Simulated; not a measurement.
# Hf3GeO8: the cell at several levels of theory, part 2 of 3

The system is Hf3GeO8 built on the tetragonal host prototype, a generated structure that needn't be the ground state.

Plane waves. The steps go on from the part before.

## (3) r2SCAN: cell and atoms

Start: the result of step 2.

input.yaml reads:

```yaml
crystal:
  lattice:
    - [3.5366560449, 0.0, 0.0]
    - [0.0, 7.111072827, 0.0]
    - [0.0, 0.0, 5.3921182085]
  atoms:
    - { symbol: Hf, position: [0.5, 0.2455812627, 0.4985006771] }
    - { symbol: Hf, position: [0.0, 0.0, -0.0174726792] }
    - { symbol: O, position: [0.5, 0.0, 0.2872431675] }
    - { symbol: O, position: [0.0, 0.2679087346, 0.1690484511] }
    - { symbol: O, position: [0.0, 0.2367450312, 0.6794756153] }
    - { symbol: O, position: [0.5, 0.0, 0.7980680686] }
    - { symbol: Hf, position: [0.5, 0.7544187373, 0.4985006771] }
    - { symbol: Ge, position: [0.0, 0.5, 0.0200717458] }
    - { symbol: O, position: [0.5, 0.5, 0.3585979764] }
    - { symbol: O, position: [0.0, 0.7320912654, 0.1690484511] }
    - { symbol: O, position: [0.0, 0.7632549688, 0.6794756153] }
    - { symbol: O, position: [0.5, 0.5, 0.8594422341] }
kpoints:
  mp_grid: { grid: [6, 4, 4] }
hamiltonian:
  xc: r2scan
scf:
  occupations: { method: fermi_dirac, width: 0.02 }
relax:
  f_tol: 0.005
  cell: {}
output:
  write_density: true
  write_potential: true
  elf: true
  volumetric_format: npy
```

The program printed:

```text
Engine: dft, x86_64-unknown-linux-gnu
Pseudopotentials: kind: paw
Pseudopotential: Hf, paw, valence charge 26, recommended cutoff 500 eV (meta_gga), Hf.paw
Pseudopotential: O, paw, valence charge 6, recommended cutoff 500 eV (meta_gga), O.paw
Pseudopotential: Ge, paw, valence charge 14, recommended cutoff 500 eV (meta_gga), Ge.paw
Functional definition: r2SCAN
  parameter k0 = 0.174
  parameter k1 = 0.065
  parameter a1 = 4.9479
  exchange = r2scan_x(k0 = k0, k1 = k1, a1 = a1)
  correlation = r2scan_c
Crystal: 12 atoms, lattice volume = 135.609 Å³
Basis set: ecut = 500 eV, 3471 PW (Γ), exchange–correlation on 108×216×160 points (64 copies of the dense FFT grid, shifted against one another)
Bands: 84, of which v1, the nominal top of the filled ones, is band 70 counted from 1 (69 counted from 0)
Symmetry: 4 space group operations
Space group: Pmm2 (ITA 25), of the structure as read, at distance tolerance 5.1e-5 Å
k-points: 36 of 96 (time reversal used)
Non-local potential: Hf, projectors of the file, l = 0: 3, l = 1: 2, l = 2: 2, l = 3: 3
Non-local potential: O, projectors of the file, l = 0: 2, l = 1: 2, l = 2: 1
Non-local potential: Ge, projectors of the file, l = 0: 2, l = 1: 2, l = 2: 3, l = 3: 1
PAW form: soft (Blöchl's): semilocal exchange-correlation on the pseudo side does not see the compensation charge
PAW frozen core: Hf, regenerated for the run's functional (the file was generated under x = pbe(κ = 0.804, μ = 0.2195149727645171), c = pbe(β = 0.06672455060314922))
PAW frozen core: O, regenerated for the run's functional (the file was generated under x = pbe(κ = 0.804, μ = 0.2195149727645171), c = pbe(β = 0.06672455060314922))
PAW frozen core: Ge, regenerated for the run's functional (the file was generated under x = pbe(κ = 0.804, μ = 0.2195149727645171), c = pbe(β = 0.06672455060314922))
PAW one-centre angular grid: Hf, 974 points (default); XC on 160 Gauss nodes
PAW one-centre angular grid: O, 302 points (default); XC on 160 Gauss nodes
PAW one-centre angular grid: Ge, 590 points (default); XC on 160 Gauss nodes
Initial density: superposition of atomic densities (neutral atoms: chi_scale 0, normalization atom), corrected by the library's trained network
Initial wavefunctions: pseudopotential atomic-orbital guess
Functional: x = r2scan, c = r2scan; τ floored in thin density (d = 2e-4 eV/Å³)
SCF iter   1: F=—  HF=-56067.572242 eV  |F-HF|=—  |Δ(HF+E_count)|=         —  Δρ=1.16e-2  dr2=1.61e-1  dr2_τ=7.35e-1  ethr=1.77e-3  ⟨swp⟩=6.0  Hψ=9668  notcnv=0  defer=130
preconditioner: auto → Resta (q_TF=auto, 2.743 Å⁻¹)  ε∞=4.6  [insulator: Δε(μ)=2.614 eV  Ē_g=19.435 eV  σ=0.020 eV  W_gap=1.00  n_scr=44 (ndim 8)  ℏωp=36.9 eV  f_vac=0.053  D(μ)=0.00/eV (n_scr^D=0)  ε∞_Penn≈4.6]
SCF iter   2: F=—  HF=-56067.744316 eV  |F-HF|=—  |Δ(HF+E_count)|=   1.72e-1  Δρ=6.13e-3  dr2=3.85e-2  dr2_τ=4.60e-3  ethr=1.15e-4  ⟨swp⟩=2.1  Hψ=6256  notcnv=0  defer=263
SCF iter   3: F=—  HF=-56067.741455 eV  |F-HF|=—  |Δ(HF+E_count)|=   2.86e-3  Δρ=3.48e-3  dr2=9.19e-3  dr2_τ=1.13e-3  ethr=2.75e-5  ⟨swp⟩=2.0  Hψ=4622  notcnv=0  defer=263
SCF iter   4: F=—  HF=-56067.741151 eV  |F-HF|=—  |Δ(HF+E_count)|=   3.05e-4  Δρ=7.91e-4  dr2=9.73e-4  dr2_τ=1.74e-4  ethr=6.57e-6  ⟨swp⟩=2.0  Hψ=4649  notcnv=0  defer=263
SCF iter   5: F=—  HF=-56067.741427 eV  |F-HF|=—  |Δ(HF+E_count)|=   2.77e-4  Δρ=2.83e-4  dr2=8.45e-5  dr2_τ=1.01e-5  ethr=6.95e-7  ⟨swp⟩=2.0  Hψ=5140  notcnv=0  defer=263
SCF iter   6: F=—  HF=-56067.740575 eV  |F-HF|=—  |Δ(HF+E_count)|=   8.52e-4  Δρ=1.17e-4  dr2=1.80e-5  dr2_τ=2.65e-6  ethr=6.04e-8  ⟨swp⟩=2.0  Hψ=4847  notcnv=0  defer=263
SCF iter   7: F=—  HF=-56067.740575 eV  |F-HF|=—  |Δ(HF+E_count)|=   6.40e-7  Δρ=3.11e-5  dr2=1.19e-6  dr2_τ=1.32e-7  ethr=1.29e-8  ⟨swp⟩=2.0  Hψ=4788  notcnv=0  defer=263
SCF iter   8: F=—  HF=-56067.740575 eV  |F-HF|=—  |Δ(HF+E_count)|=   2.02e-7  Δρ=1.47e-5  dr2=2.90e-7  dr2_τ=2.83e-8  ethr=8.52e-10  ⟨swp⟩=2.0  Hψ=5281  notcnv=0  defer=263
SCF iter   9: F=-56067.740575 eV  HF=-56067.740575 eV  |F-HF|=3.87e-8  |Δ(HF+E_count)|=   5.68e-8  Δρ=6.24e-6  dr2=4.25e-8  dr2_τ=5.42e-9  ethr=7.14e-11  ⟨swp⟩=9.0  Hψ=24154  notcnv=0
SCF 1 converged in 9 iterations: F = -56067.740575 eV  dr2 = 4.25e-8
relax step   1: F+E_penalty+E_count = -56067.74057490 eV  Δ(F+E_penalty+E_count) = +0.000e0 eV  max|allowed force component| = 3.254e-1 eV/Å  Δτ_max = 0.0000 Å  P = -6.530 GPa  Ω = 135.609 Å³  (9 SCF iters, dr2 threshold 1.00e-7 eV, accepted)
[... from here on, the SCF cycles and remarks between the steps are left out ...]
relax step   2: F+E_penalty+E_count = -56067.82073659 eV  Δ(F+E_penalty+E_count) = -8.016e-2 eV  max|allowed force component| = 2.726e-1 eV/Å  Δτ_max = 0.0132 Å  P = +0.804 GPa  Ω = 130.896 Å³  energy of the carried Pulay correction = +2.633e-3 eV  (8 SCF iters, dr2 threshold 1.20e-6 eV, accepted)
relax step   3: F+E_penalty+E_count = -56067.82841417 eV  Δ(F+E_penalty+E_count) = -7.678e-3 eV  max|allowed force component| = 1.188e-1 eV/Å  Δτ_max = 0.0199 Å  P = -0.052 GPa  Ω = 131.448 Å³  energy of the carried Pulay correction = +2.320e-3 eV  (6 SCF iters, dr2 threshold 1.20e-6 eV, accepted)
relax step   4: F+E_penalty+E_count = -56067.82952943 eV  Δ(F+E_penalty+E_count) = -1.115e-3 eV  max|allowed force component| = 8.197e-2 eV/Å  Δτ_max = 0.0079 Å  P = -0.149 GPa  Ω = 131.527 Å³  energy of the carried Pulay correction = +2.275e-3 eV  (5 SCF iters, dr2 threshold 8.81e-7 eV, accepted)
relax step   5: F+E_penalty+E_count = -56067.83017781 eV  Δ(F+E_penalty+E_count) = -6.484e-4 eV  max|allowed force component| = 3.539e-2 eV/Å  Δτ_max = 0.0076 Å  P = -0.047 GPa  Ω = 131.535 Å³  energy of the carried Pulay correction = +2.271e-3 eV  (5 SCF iters, dr2 threshold 4.20e-7 eV, accepted)
relax step   6: F+E_penalty+E_count = -56067.83036124 eV  Δ(F+E_penalty+E_count) = -1.834e-4 eV  max|allowed force component| = 6.796e-2 eV/Å  Δτ_max = 0.0078 Å  P = -0.035 GPa  Ω = 131.523 Å³  energy of the carried Pulay correction = +2.278e-3 eV  (6 SCF iters, dr2 threshold 7.83e-8 eV, accepted)
relax step   7: F+E_penalty+E_count = -56067.83055805 eV  Δ(F+E_penalty+E_count) = -1.968e-4 eV  max|allowed force component| = 2.048e-2 eV/Å  Δτ_max = 0.0042 Å  P = -0.014 GPa  Ω = 131.500 Å³  energy of the carried Pulay correction = +2.291e-3 eV  (5 SCF iters, dr2 threshold 2.89e-7 eV, accepted)
relax step   8: F+E_penalty+E_count = -56067.83058189 eV  Δ(F+E_penalty+E_count) = -2.383e-5 eV  max|allowed force component| = 5.294e-3 eV/Å  Δτ_max = 0.0015 Å  P = +0.016 GPa  Ω = 131.516 Å³  energy of the carried Pulay correction = +2.281e-3 eV  (5 SCF iters, dr2 threshold 2.62e-8 eV, accepted)
relax step   9: F+E_penalty+E_count = -56067.83057091 eV  Δ(F+E_penalty+E_count) = +1.098e-5 eV  max|allowed force component| = 2.354e-3 eV/Å  Δτ_max = 0.0006 Å  P = -0.016 GPa  Ω = 131.540 Å³  energy of the carried Pulay correction = +2.268e-3 eV  (6 SCF iters, dr2 threshold 1.75e-9 eV, accepted)
relax step  10: F+E_penalty+E_count = -56067.82809213 eV  Δ(F+E_penalty+E_count) = +2.479e-3 eV  max|allowed force component| = 2.285e-3 eV/Å  Δτ_max = 0.0000 Å  P = +0.002 GPa  Ω = 131.540 Å³  stress off target by 2.36e-2 GPa  SCF on the basis re-selected at this cell (its energy is not comparable with the rows above)  (6 SCF iters)
basis re-selected at this cell: Δ(F+E_penalty+E_count) = +2.479e-3 eV, ΔP = +0.018 GPa vs the last step (what re-selecting the basis moved, of the pressure what is left beyond the Pulay correction that the steps carried, after the strain that the cell walked since its last selection, with what the two solves' SCF thresholds leave and, on support functions, any second-order correction that the steps lacked; it is no measure of the basis error at this ecutwfc). This SCF's stress stands 2.36e-2 GPa from its target on what of the cell is left free (relax.cell.stress_tol is 5.00e-2 GPa) and its largest allowed force component is 2.28e-3 eV/Å (relax.f_tol is 5.00e-3 eV/Å): within both
SCF converged after 6 iterations
Free energy (F): -56067.828092 eV
Harris-Foulkes:  -56067.828092 eV  (|F-HF|=2.91e-11)
Internal energy: -56067.828092 eV  (E = F + TS)
E sigma→0 (E₀):  -56067.828092 eV
Fermi energy:    14.365844 eV
--- Per-component energies (eV) ---
  E_band       = -185.627768
  E_kinetic    = 2792.078353
  E_local      = -21155.023706  (includes V_loc(G=0)·N_el)
  E_nonlocal   = -2935.502282
  E_hartree    = 9585.415673
  E_xc         = -1507.941095
  E_vxc        = -1794.030507  (∫ρ·V_xc dr)
  E_paw        = -24176.832384  (= ΣΔE_a)
  E_vpaw       = 3635.775728  (= ΣTr[D̂ρ^β])
  E_aug_tail   = 0.008259  (compensation charges beyond the density's cutoff)
  E_vtau       = 100.234758  (kinetic-family band-sum trace: ∫τ·v_τ [+ j·A + Jᵃ·Aᵃ] dr)
  E_ewald      = -18669.654183
  E_core_change = -0.376728  (= ΣΔE_core)
  E_smearing   = -0.000000  (= −TS)
  E_closure    = 0.000000  (closes the sum)
  Σ components = -56067.828092   (vs F -56067.828092, Δ=0.00e0)
--- Forces (eV/Å), atoms counted from 1 ---
  atom   1  Hf    -0.00000000     0.00088705    -0.00017620
  atom   2  Hf     0.00000000     0.00000000    -0.00091799
  atom   3  O     -0.00000000     0.00000000    -0.00099666
  atom   4  O      0.00000000     0.00119071     0.00111539
  atom   5  O      0.00000000    -0.00228492     0.00089476
  atom   6  O      0.00000000     0.00000000    -0.00100414
  atom   7  Hf     0.00000000    -0.00088705    -0.00017620
  atom   8  Ge    -0.00000000     0.00000000    -0.00015585
  atom   9  O      0.00000000     0.00000000     0.00008227
  atom  10  O      0.00000000    -0.00119071     0.00111539
  atom  11  O      0.00000000     0.00228492     0.00089476
  atom  12  O     -0.00000000     0.00000000    -0.00077186
  max |Σ_I F_I| component: 9.63e-5 eV/Å
--- Stress (GPa, compression-positive) ---
       -0.001962       0.000000       0.000000
        0.000000       0.023644       0.000000
        0.000000       0.000000      -0.016507
  P = ⅓ Tr σ = 0.0017 GPa (0.017 kbar)
--- Band table (eV; the first three rows and the last of 36) ---
  k-point 0: bands = ["-49.2703", "-48.6548", "-48.6475", "-17.4796", "-17.3068", "-17.2061", "-17.0826", "-16.8580", "-16.8430", "-16.6699", "-16.6618", "-16.6477", "-11.7824", "-11.7776", "-11.7180", "-11.6981", "-11.5123", "-6.6630", "-5.4051", "-5.2799", "-4.6301", "-4.4836", "-4.4410", "-4.3736", "-3.8307", "2.3654", "2.3693", "2.3725", "2.3951", "2.3995", "2.4209", "2.4388", "2.9796", "3.0047", "3.0065", "3.0070", "3.0104", "3.0248", "3.0316", "3.0378", "3.0381", "3.0448", "3.0490", "3.0604", "3.0697", "3.1251", "6.4638", "7.4297", "7.8227", "8.1100", "8.3584", "8.5487", "8.8991", "9.1491", "9.2949", "9.8385", "10.0326", "10.3921", "10.5574", "11.0448", "11.3608", "11.3642", "11.4862", "11.6272", "11.6301", "12.0767", "12.2012", "12.6801", "12.7473", "13.0086", "15.6788", "18.5463", "18.6035", "18.9513", "19.3306", "19.4608", "19.8191", "19.9981", "20.8161", "21.2910", "21.5407", "21.8115", "22.2847", "22.7985"]
[... 3 lines left out ...]
--- Relaxed structure (9 steps of the walk, 9 accepted, 1 SCFs on fresh bases) ---
  F+E_penalty+E_count = -56067.82809213 eV   max|allowed force component| = 2.285e-3 eV/Å   (the final SCF, on the basis selected at the relaxed cell)
  cell:  # Å, volume = 131.5400 Å³
    - [3.497919001743661, 0.0, 0.0]
    - [0.0, 7.052631719217392, 0.0]
    - [0.0, 0.0, 5.332083164691877]
  atoms:
    - { symbol: Hf, position: [0.4999999999999999, 0.2457032776396946, 0.49770466970516747] }
    - { symbol: Hf, position: [5.105272607628108e-36, 4.446946914127073e-21, -0.01703319724074038] }
    - { symbol: O, position: [0.4999999999999999, 4.446946914127073e-21, 0.28436800817409236] }
    - { symbol: O, position: [5.105272607628108e-36, 0.26953273619478546, 0.16906246475012338] }
    - { symbol: O, position: [5.105272607628108e-36, 0.23887095089228688, 0.6815874066816452] }
    - { symbol: O, position: [0.4999999999999999, 4.446946914127073e-21, 0.7949588433570767] }
    - { symbol: Hf, position: [0.4999999999999999, 0.7542967223603049, 0.49770466970516747] }
    - { symbol: Ge, position: [5.105272607628108e-36, 0.4999999999999999, 0.018460628093548412] }
    - { symbol: O, position: [0.4999999999999999, 0.4999999999999999, 0.3592717924803197] }
    - { symbol: O, position: [5.105272607628108e-36, 0.7304672638052143, 0.16906246475012338] }
    - { symbol: O, position: [5.105272607628108e-36, 0.7611290491077128, 0.6815874066816452] }
    - { symbol: O, position: [0.4999999999999999, 0.4999999999999999, 0.8632648430618315] }
```

Run time: 42 s. Hardware: 1 × NVIDIA H100 80GB HBM3 with 2 threads of AMD EPYC 7R13 (Zen 3), shared host; peak host memory 1.5 GiB.

The steps:

| step | energy change (meV/atom) | largest force (eV/Å) | pressure (GPa) | volume (Å³/atom) |
| --- | --- | --- | --- | --- |
| 1 | 0.0 | 0.3254 | -6.53 | 11.301 |
| 2 | -6.7 | 0.2726 | 0.80 | 10.908 |
| 3 | -7.3 | 0.1188 | -0.05 | 10.954 |
| 4 | -7.4 | 0.0820 | -0.15 | 10.961 |
| 5 | -7.5 | 0.0354 | -0.05 | 10.961 |
| 6 | -7.5 | 0.0680 | -0.03 | 10.960 |
| 7 | -7.5 | 0.0205 | -0.01 | 10.958 |
| 8 | -7.5 | 0.0053 | 0.02 | 10.960 |
| 9 | -7.5 | 0.0024 | -0.02 | 10.962 |
| 10 | -7.3 | 0.0023 | 0.00 | 10.962 |

Step 10 solves the same cell on a plane-wave basis chosen anew, so the energy can jump there without a move.

The table lists every geometry solved, with passes on a fresh basis, whose energies don't compare exactly with the rows above.

```
                       before   after   change
                a (Å)   3.537   3.498  -1.10 %
                b (Å)   7.111   7.053  -0.82 %
                c (Å)   5.392   5.332  -1.11 %
     volume (Å³/atom)  11.301  10.962  -3.00 %
shortest distance (Å)   1.836   1.813  -1.23 %
          space group    Pmm2    Pmm2     same
```

(Part 2 of 3 ends here.)
